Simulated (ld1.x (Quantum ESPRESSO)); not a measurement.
**Thorium: generating and testing a TM potential**

Aim: build the potential from the settings below, then test how well it stands in for the atom: other configurations, scattering, ghost states and the plane-wave cutoff that it needs.

Program: ld1.x (Quantum ESPRESSO) 7.5. Reference atom: LDA (PW92), scalar-relativistic, spherical and spin-unpolarised. All values are calculated.

## Step 1: The atom and the settings

The settings as typed:

```json
{"element": "thorium (Th, Z = 90)", "type": "norm-conserving Troullier–Martins (Kleinman–Bylander form)", "frozen core": "[Rn]", "valence charge": "4", "reference configuration": "5f0 6d2 7s2 7p0", "partial waves": "7p (bound, empty): rc 4.15 bohr; 6d (bound): rc 3.50 bohr; 5f (bound, empty): rc 1.24 bohr; 7s (bound): rc 3.60 bohr", "local potential": "the s channel", "core correction": "not asked for"}
```

An earlier all-electron run gives the scale for the radii.

All-electron outer shells of the reference configuration (LDA (PW92), scalar-relativistic, ld1.x):

```csv
shell,level (eV),outermost node (bohr),outermost maximum (bohr)
6s,-46.17,0.81,1.40
6p,-23.48,0.92,1.67
7s,-4.57,1.82,3.49
5f,-3.99,0.46,1.15
6d,-3.21,1.13,2.43
7p,-1.33,2.27,4.89
```

## Step 2: The generation run

Input file Th.in:

```
 &input
   title='Th', zed=90., rel=1, dft='PW', iswitch=3,
   config='[Rn] 5f0 6d2 7s2 7p0',
   nld=4, rlderiv=4.50, eminld=-2.0, emaxld=5.0, deld=0.02
 /
 &inputp
   pseudotype=2, tm=.true., lloc=0,
   nlcc=.false.,
   file_pseudopw='Th.UPF', file_wfcaegen='ae.wfc', file_wfcncgen='nc.wfc', file_beta='beta', file_chi='chi'
 /
4
7P  2  1   0.00   0.00  4.15  4.15  0.0
6D  3  2   2.00   0.00  3.50  3.50  0.0
5F  4  3   0.00   0.00  1.24  1.24  0.0
7S  1  0   2.00   0.00  3.60  3.60  0.0
 &test
   configts(1)='5f0 6d2 7s2 7p0'
 /
```

The run is started by

```
$ ld1.x < Th.in > Th.out
```

What the program wrote to Th.out (without the banner and most projector matrices):

```text
     Program LD1 v.7.5
     --------------------------- All-electron run ----------------------------

     Th
     scalar relativistic calculation

     atomic number is 90.00
     dft =PW   lsd =0 sic =0 latt =0  beta=0.20 tr2=1.0E-14
     Exchange-correlation= PW
                           (   1   4   0   0   0   0   0)
     mesh =1289 r(mesh) =  99.50325 a.u. xmin = -7.00 dx = 0.01250
     1 Ry =  13.60569312 eV, c = 137.03599908

     n l     nl                  e(Ry)          e(Ha)          e(eV)
     1 0     1S 1( 2.00)     -8083.4822     -4041.7411   -109981.3781
     2 0     2S 1( 2.00)     -1499.0391      -749.5196    -20395.4662
     2 1     2P 1( 6.00)     -1254.3361      -627.1680    -17066.1114
     3 0     3S 1( 2.00)      -375.6825      -187.8413     -5111.4212
     3 1     3P 1( 6.00)      -307.4048      -153.7024     -4182.4548
     4 0     4S 1( 2.00)       -94.3929       -47.1964     -1284.2807
     4 1     4P 1( 6.00)       -72.0763       -36.0381      -980.6476
     3 2     3D 1(10.00)      -246.2372      -123.1186     -3350.2279
     5 0     5S 1( 2.00)       -20.8263       -10.4132      -283.3567
     5 1     5P 1( 6.00)       -14.0047        -7.0024      -190.5438
     4 2     4D 1(10.00)       -48.9798       -24.4899      -666.4037
     6 0     6S 1( 2.00)        -3.3934        -1.6967       -46.1700
     5 2     5D 1(10.00)        -6.6861        -3.3430       -90.9687
     4 3     4F 1(14.00)       -24.2337       -12.1169      -329.7169
     6 1     6P 1( 6.00)        -1.7257        -0.8628       -23.4790
     5 3     5F 1( 0.00)        -0.2934        -0.1467        -3.9922
     6 2     6D 1( 2.00)        -0.2357        -0.1178        -3.2067
     7 0     7S 1( 2.00)        -0.3357        -0.1679        -4.5675
     7 1     7P 1( 0.00)        -0.0981        -0.0490        -1.3345

     final scf error:  4.9E-16 reached in  33 iterations

     Etot =  -52868.504400 Ry,  -26434.252200 Ha, -719312.646741 eV

     Ekin =   61681.563467 Ry,   30840.781734 Ha,  839220.423884 eV
     Encl = -133416.599932 Ry,  -66708.299966 Ha,-1815225.316182 eV
     Eh   =   19746.913734 Ry,    9873.456867 Ha,  268670.448389 eV
     Exc  =    -880.381670 Ry,    -440.190835 Ha,  -11978.202833 eV

     normalization and overlap integrals

     s(1S/1S) =  1.000000  <r> =   0.0141  <r2> =    0.0003  r(max) =   0.0084
     s(2S/2S) =  1.000000  <r> =   0.0592  <r2> =    0.0042  r(max) =   0.0498
     s(2P/2P) =  1.000000  <r> =   0.0549  <r2> =    0.0037  r(max) =   0.0423
     s(3S/3S) =  1.000000  <r> =   0.1528  <r2> =    0.0267  r(max) =   0.1405
     s(3P/3P) =  1.000000  <r> =   0.1566  <r2> =    0.0285  r(max) =   0.1441
     s(4S/4S) =  1.000000  <r> =   0.3318  <r2> =    0.1242  r(max) =   0.3167
     s(4P/4P) =  1.000000  <r> =   0.3567  <r2> =    0.1445  r(max) =   0.3371
     s(3D/3D) =  1.000000  <r> =   0.1422  <r2> =    0.0236  r(max) =   0.1165
     s(5S/5S) =  1.000000  <r> =   0.6968  <r2> =    0.5426  r(max) =   0.6621
     s(5P/5P) =  1.000000  <r> =   0.7848  <r2> =    0.6911  r(max) =   0.7318
     s(4D/4D) =  1.000000  <r> =   0.3709  <r2> =    0.1583  r(max) =   0.3371
     s(6S/6S) =  1.000000  <r> =   1.5311  <r2> =    2.6167  r(max) =   1.4017
     s(5D/5D) =  1.000000  <r> =   0.9291  <r2> =    0.9805  r(max) =   0.8396
     s(4F/4F) =  1.000000  <r> =   0.3703  <r2> =    0.1610  r(max) =   0.2975
     s(6P/6P) =  1.000000  <r> =   1.8759  <r2> =    3.9574  r(max) =   1.6698
     s(5F/5F) =  1.000000  <r> =   1.5975  <r2> =    3.2013  r(max) =   1.1476
     s(6D/6D) =  1.000000  <r> =   3.1447  <r2> =   11.6763  r(max) =   2.4295
     s(7S/7S) =  1.000000  <r> =   4.0404  <r2> =   18.4067  r(max) =   3.4910
     s(7P/7P) =  1.000000  <r> =   5.8481  <r2> =   39.0542  r(max) =   4.8924

     ------------------------ End of All-electron run ------------------------

     --------------------- Generating NC pseudopotential ---------------------

      Generating local pot.: lloc=0, matching radius rcloc =   3.6000

      Wfc   7P  rcut= 4.159  Using Troullier-Martins method

      Wfc   6D  rcut= 3.491  Using Troullier-Martins method

      Wfc   5F  rcut= 1.253  Using Troullier-Martins method

     ------------------- End of pseudopotential generation -------------------

     [... the all-electron block is printed once more ...]


     Computing logarithmic derivative in   4.51073
     Computing logarithmic derivative in   4.51073
     Computing the partial wave expansion
       no projector for channel:   0
     R is outside the sphere for l=    1 j= 0.00
     R is outside the sphere for l=    2 j= 0.00
     R is outside the sphere for l=    3 j= 0.00

     ---------------------- Testing the pseudopotential ----------------------

     Th
     scalar relativistic calculation

     atomic number is 90.00   valence charge is  4.00
     dft =PW   lsd =0 sic =0 latt =0  beta=0.20 tr2=1.0E-14
     mesh =1289 r(mesh) =  99.50325 xmin = -7.00 dx = 0.01250

     n l     nl             e AE (Ry)        e PS (Ry)    De AE-PS (Ry)
     4 3     5F   1( 0.00)       -0.29342       -0.29330       -0.00012
     3 2     6D   1( 2.00)       -0.23569       -0.23569        0.00000
     1 0     7S   1( 2.00)       -0.33570       -0.33570        0.00000
     2 1     7P   1( 0.00)       -0.09809       -0.09809       -0.00000

     eps = 6.3E-15  iter =  7

     Etot =  -52868.504400 Ry,  -26434.252200 Ha, -719312.646741 eV
     Etotps =    -4.732608 Ry,      -2.366304 Ha,     -64.390418 eV

     Ekin =       2.881311 Ry,       1.440656 Ha,      39.202239 eV
     Encl =      -7.987370 Ry,      -3.993685 Ha,    -108.673700 eV
     Ehrt =       4.001680 Ry,       2.000840 Ha,      54.445629 eV
     Ecxc =      -1.369904 Ry,      -0.684952 Ha,     -18.638497 eV
     Epseu=      -2.258326 Ry,      -1.129163 Ha,     -30.726089 eV

     ---------------------- End of pseudopotential test ----------------------
```

Wall time 3 s (1 thread of Neoverse-V1, shared host). This counts the later configuration tests of the new file too.

Partial waves on a coarse radial grid (AE all-electron, PS pseudo):

| r (bohr) | 5f AE | 5f PS | 6d AE | 6d PS |
| --- | --- | --- | --- | --- |
| 0.208 | -0.3787 | 0.0157 | 0.1140 | 0.0020 |
| 0.415 | -0.1175 | 0.1728 | 0.0264 | 0.0155 |
| 0.622 | 0.3900 | 0.4805 | -0.2532 | 0.0489 |
| 0.830 | 0.7041 | 0.7254 | -0.2564 | 0.1064 |
| 1.038 | 0.8249 | 0.8265 | -0.0879 | 0.1857 |
| 1.245 | 0.8303 | 0.8303 | 0.1194 | 0.2786 |
| 1.453 | 0.7784 | 0.7784 | 0.3030 | 0.3751 |
| 1.660 | 0.7030 | 0.7030 | 0.4408 | 0.4629 |
| 1.868 | 0.6211 | 0.6211 | 0.5339 | 0.5340 |
| 2.075 | 0.5424 | 0.5424 | 0.5885 | 0.5827 |
| 2.282 | 0.4703 | 0.4703 | 0.6141 | 0.6092 |
| 2.490 | 0.4061 | 0.4061 | 0.6184 | 0.6158 |
| 2.698 | 0.3503 | 0.3503 | 0.6078 | 0.6068 |
| 2.905 | 0.3024 | 0.3024 | 0.5875 | 0.5873 |
| 3.113 | 0.2611 | 0.2611 | 0.5608 | 0.5608 |
| 3.320 | 0.2259 | 0.2259 | 0.5306 | 0.5306 |
| 3.528 | 0.1956 | 0.1956 | 0.4984 | 0.4984 |
| 3.735 | 0.1698 | 0.1698 | 0.4657 | 0.4657 |
| 3.943 | 0.1475 | 0.1475 | 0.4331 | 0.4331 |
| 4.150 | 0.1284 | 0.1284 | 0.4014 | 0.4014 |
| 4.358 | 0.1119 | 0.1119 | 0.3707 | 0.3707 |
| 4.565 | 0.0977 | 0.0977 | 0.3416 | 0.3416 |
| 4.773 | 0.0854 | 0.0854 | 0.3140 | 0.3140 |
| 4.980 | 0.0747 | 0.0747 | 0.2881 | 0.2881 |
| 5.188 | 0.0654 | 0.0654 | 0.2638 | 0.2638 |
| 5.395 | 0.0573 | 0.0573 | 0.2412 | 0.2412 |

[end of part 1 of 2]
